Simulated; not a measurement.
# One shape, several levels: triplet BeH2

Wanted: a comparison of 6 runs (UHSE06/3-21G, U-r2SCAN/cc-pVDZ, U-revPBE/cc-pVDZ, U-wB97X/cc-pVDZ, UCCSDT/cc-pVDZ, FCI/3-21G) of triplet BeH2. 

Program for the calculation: unnamed code.

51 further runs of the same task are left out: 51 set aside as unsound or not needed.

## 1. The structure to begin with

BeH2: 3 atoms, total charge 0, spin state triplet. SMILES of the parent species: `[H][Be][H]`. Geometry: a GFN2-xTB relaxation, a rough one for these elements and not checked as a minimum. That shape belongs to the parent species and isn't relaxed for this state.

Bond lengths: Be1–H2 1.279 Å, Be1–H3 1.279 Å. Angles: H2–Be1–H3 179.9°.

## 2. A single-point energy at UHSE06/3-21G (run 1)

in.yaml reads:

```yaml
crystal:
  periodic: [false, false, false]
  atoms:
    - {symbol: Be, position_ang: [-0.000840, -0.000480, -0.000030]}
    - {symbol: H, position_ang: [-0.018180, -0.022770, 1.279120]}
    - {symbol: H, position_ang: [0.019030, 0.023250, -1.279100]}
basis:
  gaussian:
    orbitals: 3-21G.json
magnetization:
  spin_polarized: true
  initial_magnetization: 2
hamiltonian:
  xc: {name: HSE06}
accuracy: high
```

The basis set 3-21G is read from a file made from the Basis Set Exchange's data (not shown).

On the command line:

```sh
dft run in.yaml --threads 1 --pin off --max-ram 2610MiB --events-out events.jsonl --progress --plain --runs-dir runs
```

What it wrote:

```text
Warning: RAYON_NUM_THREADS=1 ignored (pool sized by the plan → 1); use --threads N
Functional definition: HSE06
  name "HSE06"
  parameter a = 0.25
  parameter omega = 0.11/bohr
  exchange = pbe_x - a*pbe_x_sr(omega) + a*exact_x_sr(omega)
  correlation = pbe_c
242 factors; integrals over basis functions are off by at most 4.0e-9 eV
63 factors; integrals over basis functions are off by at most 1.4e-9 eV
mean field evaluation 1: about -423.1604 eV, gradient 1.5e0 eV
mean field evaluation 2: about -423.1851 eV, gradient 3.2e-1 eV
mean field evaluation 4: about -423.1693 eV, gradient 3.2e-1 eV
mean field evaluation 8: about -423.1705 eV, gradient 7.6e-4 eV
mean field evaluation 16: about -423.1705 eV, gradient 3.3e-7 eV
mean field evaluation 32: about -423.1705 eV, gradient 4.8e-3 eV
mean field -423.17051404 eV, -15.5512295558 hartree, gradient 2.5e-8 eV, S^2 2.003581; 3 other end points of the search recorded, 0 dependent functions left out
reference -423.17051690 eV, -15.5512296608 hartree; 4, 2 occupied and 9, 11 virtual orbitals, 242 factors
Total energy: -423.17051690 eV, -15.5512296608 hartree
```

It took 4.2 s on 1 thread of Arm Neoverse V1, shared host.

## 3. The energy at U-r2SCAN/cc-pVDZ (run 2)

input.yaml reads:

```yaml
crystal:
  periodic: [false, false, false]
  atoms:
    - {symbol: Be, position_ang: [-0.000840, -0.000480, -0.000030]}
    - {symbol: H, position_ang: [-0.018180, -0.022770, 1.279120]}
    - {symbol: H, position_ang: [0.019030, 0.023250, -1.279100]}
basis:
  gaussian: {orbitals: cc-pVDZ}
magnetization: {spin_polarized: true, initial_magnetization: 2}
hamiltonian: {xc: r2scan}
accuracy: high
```

On the command line:

```sh
dft run input.yaml --threads 1 --pin off --max-ram 2610MiB --events-out events.jsonl --progress --plain --runs-dir runs
```

What it wrote (excerpt; [...] marks lines left out):

```text
Warning: RAYON_NUM_THREADS=1 ignored (pool sized by the plan → 1); use --threads N
Functional definition: r2SCAN
  name "r2SCAN"
[...]
435 factors; integrals over basis functions are off by at most 2.7e-9 eV
[...]
mean field -426.51547533 eV, -15.6741546158 hartree, gradient 8.6e-9 eV, S^2 2.006162; 11 other end points of the search recorded, 0 dependent functions left out
reference -426.51547948 eV, -15.6741547683 hartree; 4, 2 occupied and 20, 22 virtual orbitals, 435 factors
Total energy: -426.51547948 eV, -15.6741547683 hartree
```

Wall time 29 s (1 thread of Arm Neoverse V1, shared host); peak memory 0.14 GiB.

Run 3 isn't shown in full; the table further down has it.

## 4. The energy at U-wB97X/cc-pVDZ (run 4)

job.yaml reads:

```yaml
crystal:
  periodic: [false, false, false]
  atoms:
    - {symbol: Be, position_ang: [-0.000840, -0.000480, -0.000030]}
    - {symbol: H, position_ang: [-0.018180, -0.022770, 1.279120]}
    - {symbol: H, position_ang: [0.019030, 0.023250, -1.279100]}
basis:
  gaussian: {orbitals: cc-pVDZ}
accuracy: high
hamiltonian: {xc: {name: wB97X}}
magnetization: {spin_polarized: true, initial_magnetization: 2}
```

On the command line:

```sh
dft run job.yaml --threads 1 --pin off --max-ram 2610MiB --events-out events.jsonl --progress --plain --runs-dir runs
```

What it wrote (excerpt; [...] marks lines left out):

```text
Warning: RAYON_NUM_THREADS=1 ignored (pool sized by the plan → 1); use --threads N
Functional definition: wB97X
  name "wB97X"
[...]
      + exact_x_lr(omega)
[...]
      + integral(e_c_pw_opposite_spin*poly(b97_u_opposite, 1, cos1, cos2, cos3, cos4))
435 factors; integrals over basis functions are off by at most 2.7e-9 eV
161 factors; integrals over basis functions are off by at most 2.6e-9 eV
[...]
mean field -426.25402604 eV, -15.6645465315 hartree, gradient 7.4e-8 eV, S^2 2.009885; 3 other end points of the search recorded, 0 dependent functions left out
reference -426.25402538 eV, -15.6645465074 hartree; 4, 2 occupied and 20, 22 virtual orbitals, 435 factors
Total energy: -426.25402538 eV, -15.6645465074 hartree
```

Run time: 12 s. Hardware: 1 thread of Arm Neoverse V1, shared host; peak memory 0.23 GiB.

Run 5 isn't shown in full; the table further down has it.

## 5. The energy at FCI/3-21G (run 6)

run.yaml reads:

```yaml
crystal:
  periodic: [false, false, false]
  atoms:
    - symbol: Be
      position_ang: [-0.000840, -0.000480, -0.000030]
    - symbol: H
      position_ang: [-0.018180, -0.022770, 1.279120]
    - symbol: H
      position_ang: [0.019030, 0.023250, -1.279100]
basis:
  gaussian: {orbitals: 3-21G.json}
magnetization: {spin_polarized: true, initial_magnetization: 2}
correlation: {method: fci, frozen_orbitals: {Be: 0, H: 0}}
accuracy: high
```

The basis set 3-21G is read from a file made from the Basis Set Exchange's data (not shown).

On the command line:

```sh
dft run run.yaml --threads 1 --pin off --max-ram 2610MiB --events-out events.jsonl --progress --plain --runs-dir runs
```

What it wrote (excerpt; [...] marks lines left out):

```text
Warning: RAYON_NUM_THREADS=1 ignored (pool sized by the plan → 1); use --threads N
Functional definition: HF
  name "HF"
[...]
242 factors; integrals over basis functions are off by at most 4.0e-9 eV
[...]
mean field -420.17890943 eV, -15.4412901141 hartree, gradient 7.0e-8 eV, S^2 2.005722; 16 other end points of the search recorded, 0 dependent functions left out
reference -420.15627572 eV, -15.4404583404 hartree; 4, 2 occupied and 9, 11 virtual orbitals, 242 factors
state -421.25041817 eV, -15.4806673341 hartree
Total energy: -421.25041817 eV, -15.4806673341 hartree
```

Run time: 0.57 s. Hardware: 1 thread of Arm Neoverse V1, shared host.

## 6. The series

```tsv
run	level	frozen core orbitals	energy (Eh)	⟨S²⟩	wall time
1	UHSE06/3-21G	–	-15.551230	2.004	4.2 s
2	U-r2SCAN/cc-pVDZ	–	-15.674155	2.006	29 s
3	U-revPBE/cc-pVDZ	–	-15.688222	2.002	9 s
4	U-wB97X/cc-pVDZ	–	-15.664547	2.010	12 s
5	UCCSDT/cc-pVDZ	0	-15.605206	2.007	2 s
6	FCI/3-21G	0	-15.480667	–	0.57 s
```

## 7. What came out

```
                 quantity         value
      run 6: total energy  -15.48067 Eh
run 6: correlation energy     -40.2 mEh
```

What this shows: Totals of different functionals can't be ranked against each other. All runs together took 57 s, the longest 29 s.
